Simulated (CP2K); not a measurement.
**C3H4BFO (SMILES BC(F)OC#C) at PM6**

Aim: the energy difference between two shapes of C3H4BFO at PM6, from 2 runs. 

Program for the calculation: CP2K 2026.2.

3 further runs of the same task are left out: 1 that didn't finish, 2 set aside as unsound or not needed.

## 1. Starting point

C3H4BFO: 10 atoms, total charge 0, spin state singlet. As SMILES, `BC(F)OC#C`. Geometry: a rough force-field guess. This is one conformer, not always the lowest.

Bond lengths: B1–C2 1.633 Å, C2–F3 1.403 Å, C2–O4 1.437 Å, O4–C5 1.312 Å, C5–C6 1.223 Å, B1–H7 1.181 Å, B1–H8 1.136 Å, C2–H9 1.153 Å, C6–H10 1.049 Å. Some angles: B1–C2–F3 110.0°, B1–C2–O4 109.6°, F3–C2–O4 111.3°, C2–O4–C5 125.4°, O4–C5–C6 178.1°, B1–C2–H9 108.2°, F3–C2–H9 108.5°, O4–C2–H9 109.2°, C2–B1–H7 115.8°, C2–B1–H8 120.2°.

## 2. A single-point energy at PM6

molecule.xyz

```xyz
10

B     -0.175000    -1.960700    -0.034500
C     -0.551300    -0.461700     0.492700
F     -1.842900    -0.455700     1.041200
O     -0.442100     0.472800    -0.594000
C      0.314300     1.545300    -0.600700
C      1.041400     2.528100    -0.578400
H     -0.879500    -2.402700    -0.873300
H      0.735200    -2.500900     0.379000
H      0.198800    -0.171800     1.319100
H      1.684200     3.356200    -0.548200
```

run.inp

```
&FORCE_EVAL
 METHOD QUICKSTEP
 &DFT
  &QS
   METHOD PM6
   EPS_DEFAULT 1.0E-10
   &SE
    &COULOMB
     CUTOFF [angstrom] 50
     RC_RANGE [angstrom] 0
    &END COULOMB
    &EXCHANGE
     CUTOFF [angstrom] 50
     RC_RANGE [angstrom] 0
    &END EXCHANGE
   &END SE
  &END QS
  # isolated system
  &POISSON
   PERIODIC NONE
   POISSON_SOLVER ANALYTIC
  &END POISSON
  &SCF
   SCF_GUESS ATOMIC
   EPS_SCF 1.0E-07
   MAX_SCF 150
   ADDED_MOS 2
   &DIAGONALIZATION
    ALGORITHM STANDARD
   &END DIAGONALIZATION
   &MIXING
    METHOD DIRECT_P_MIXING
    ALPHA 0.4
   &END MIXING
  &END SCF
  &PRINT
   &MOMENTS
    PERIODIC F
    REFERENCE COM
    MAX_MOMENT 1
   &END MOMENTS
   &MO ON
    ENERGIES T
    OCCUPATION_NUMBERS T
    NDIGITS 6
    &EACH
     QS_SCF 0
    &END EACH
    ADD_LAST NUMERIC
   &END MO
   &HIRSHFELD OFF
   &END HIRSHFELD
  &END PRINT
 &END DFT
 # atoms, cell and kinds
 &SUBSYS
  &CELL
   ABC 13.5 15.9 12.2
   PERIODIC NONE
  &END CELL
  &TOPOLOGY
   COORD_FILE_NAME molecule.xyz
   COORD_FILE_FORMAT XYZ
   &CENTER_COORDINATES
   &END CENTER_COORDINATES
  &END TOPOLOGY
 &END SUBSYS
&END FORCE_EVAL
&GLOBAL
 PROJECT_NAME run
 RUN_TYPE ENERGY
 PRINT_LEVEL MEDIUM
&END GLOBAL
```

The run is started by

```
OMP_NUM_THREADS=1 cp2k.psmp run.inp > run.out
```

The program printed:

```text
CP2K| version string:                                       CP2K version 2026.2
[...]
 GLOBAL| Method name                                                        CP2K
[...]
 GLOBAL| Run type                                                         ENERGY
[...]
                             - Atoms:                                         10
[...]
                             - Spherical basis functions:                     28
[...]
 Number of electrons:                                                         32
[...]
     1 P_Mix/Diag. 0.40E+00    0.0     0.96017586       -38.2548168454 -3.83E+01
[...]
    22 DIIS/Diag.  0.13E-06    0.0     0.00000007       -45.4239463926 -1.35E-13
  *** SCF run converged in    22 steps ***
  Core-core repulsion energy [eV]:                           2425.87695232414944
  Core Hamiltonian energy [eV]:                             -2017.77676917605027
  Two-electron integral energy [eV]:                        -3288.29724943168594
  Electronic energy [eV]:                                   -3661.92539389189324
  Total energy [eV]:                                        -1236.04844156774379
  Atomic reference energy [eV]:                              1235.96933590230833
  Heat of formation [kcal/mol]:                                -1.82422012608513
[...]
 SE_DIPOLE| Moment [Debye]         -1.84018702       1.70958772      -0.95218985
 SE_DIPOLE| Derivative [a.u.]       0.00000000       0.00000000       0.00000000
 ENERGY| Total FORCE_EVAL ( QS ) energy [hartree]            -45.423946392565810
[...]
```

Wall time 0.32 s (1 thread of Arm Neoverse V1, shared host).

## 3. The distorted shape

molecule.xyz

```xyz
10

B     -0.161670    -1.911207    -0.065158
C     -0.601340    -0.433377     0.423794
F     -1.860538    -0.381459     1.091661
O     -0.389404     0.555031    -0.556584
C      0.260321     1.534277    -0.560028
C      1.082718     2.555555    -0.542637
H     -0.857180    -2.507588    -0.945922
H      0.762048    -2.596006     0.372446
H      0.223479    -0.121423     1.335255
H      1.724136     3.364515    -0.507029
```

run.inp

```
&FORCE_EVAL
  METHOD Quickstep
  &DFT
    &QS
      METHOD PM6
      EPS_DEFAULT 1.0E-10
      &SE
        &COULOMB
          CUTOFF [angstrom] 50
          RC_RANGE [angstrom] 0
        &END COULOMB
        &EXCHANGE
          CUTOFF [angstrom] 50
          RC_RANGE [angstrom] 0
        &END EXCHANGE
      &END SE
    &END QS
    &POISSON
      PERIODIC NONE
      POISSON_SOLVER ANALYTIC
    &END POISSON
    &SCF
      SCF_GUESS ATOMIC
      EPS_SCF 1.0E-07
      MAX_SCF 150
      ADDED_MOS 2
      &DIAGONALIZATION
        ALGORITHM STANDARD
      &END DIAGONALIZATION
      &MIXING
        METHOD DIRECT_P_MIXING
        ALPHA 0.4
      &END MIXING
    &END SCF
    &PRINT
      &MOMENTS
        PERIODIC F
        REFERENCE COM
        MAX_MOMENT 1
      &END MOMENTS
      &MO ON
        ENERGIES T
        OCCUPATION_NUMBERS T
        NDIGITS 6
        &EACH
          QS_SCF 0
        &END EACH
        ADD_LAST NUMERIC
      &END MO
      &HIRSHFELD OFF
      &END HIRSHFELD
    &END PRINT
  &END DFT
  &SUBSYS
    &CELL
      ABC 13.6 16 12.3
      PERIODIC NONE
    &END CELL
    &TOPOLOGY
      COORD_FILE_NAME molecule.xyz
      COORD_FILE_FORMAT XYZ
      &CENTER_COORDINATES
      &END CENTER_COORDINATES
    &END TOPOLOGY
  &END SUBSYS
&END FORCE_EVAL

&GLOBAL
  PROJECT_NAME run
  RUN_TYPE ENERGY
  PRINT_LEVEL MEDIUM
&END GLOBAL
```

The run is started by

```
OMP_NUM_THREADS=1 cp2k.psmp -i run.inp > run.out 2>&1
```

The program printed:

```text
CP2K| version string:                                       CP2K version 2026.2
[...]
 GLOBAL| Method name                                                        CP2K
[...]
 GLOBAL| Run type                                                         ENERGY
[...]
                             - Atoms:                                         10
[...]
                             - Spherical basis functions:                     28
[...]
 Number of electrons:                                                         32
[...]
     1 P_Mix/Diag. 0.40E+00    0.0     0.91946223       -38.2573799292 -3.83E+01
[...]
    31 DIIS/Diag.  0.70E-07    0.0     0.00000010       -45.3605125071 -3.55E-14
  *** SCF run converged in    31 steps ***
  Core-core repulsion energy [eV]:                           2421.20494210274137
  Core Hamiltonian energy [eV]:                             -2014.98811517276522
  Two-electron integral energy [eV]:                        -3281.07828938420244
  Electronic energy [eV]:                                   -3655.52725986486621
  Total energy [eV]:                                        -1234.32231776212507
  Atomic reference energy [eV]:                              1235.96933590230833
  Heat of formation [kcal/mol]:                                37.98114361093651
[...]
 SE_DIPOLE| Moment [Debye]         -1.37616696       2.31096723      -0.87775511
 SE_DIPOLE| Derivative [a.u.]       0.00000000       0.00000000       0.00000000
 ENERGY| Total FORCE_EVAL ( QS ) energy [hartree]            -45.360512507147931
[...]
```

It took 0.32 s on 1 thread of Arm Neoverse V1, shared host.

## 4. What came out

At PM6:

| quantity | value |
| --- | --- |
| first shape: total energy | -45.42395 Eh |
| first shape: dipole moment | 2.69 D |
| first shape: HOMO energy | -10.04 eV |
| first shape: LUMO energy | -1.17 eV |
| first shape: HOMO–LUMO gap | 8.86 eV |
| first shape: heat of formation | -1.8 kcal/mol |
| distorted shape: total energy | -45.36051 Eh |
| distorted shape: dipole moment | 2.83 D |
| distorted shape: HOMO energy | -9.41 eV |
| distorted shape: LUMO energy | -1.33 eV |
| distorted shape: HOMO–LUMO gap | 8.08 eV |
| distorted shape: heat of formation | 38.0 kcal/mol |
| energy change with the atoms displaced | 1.726 eV |

What this shows: With the atoms displaced the energy rises by 1.73 eV (40 kcal/mol). The first shape isn't relaxed at this level, so the change isn't measured from a minimum.
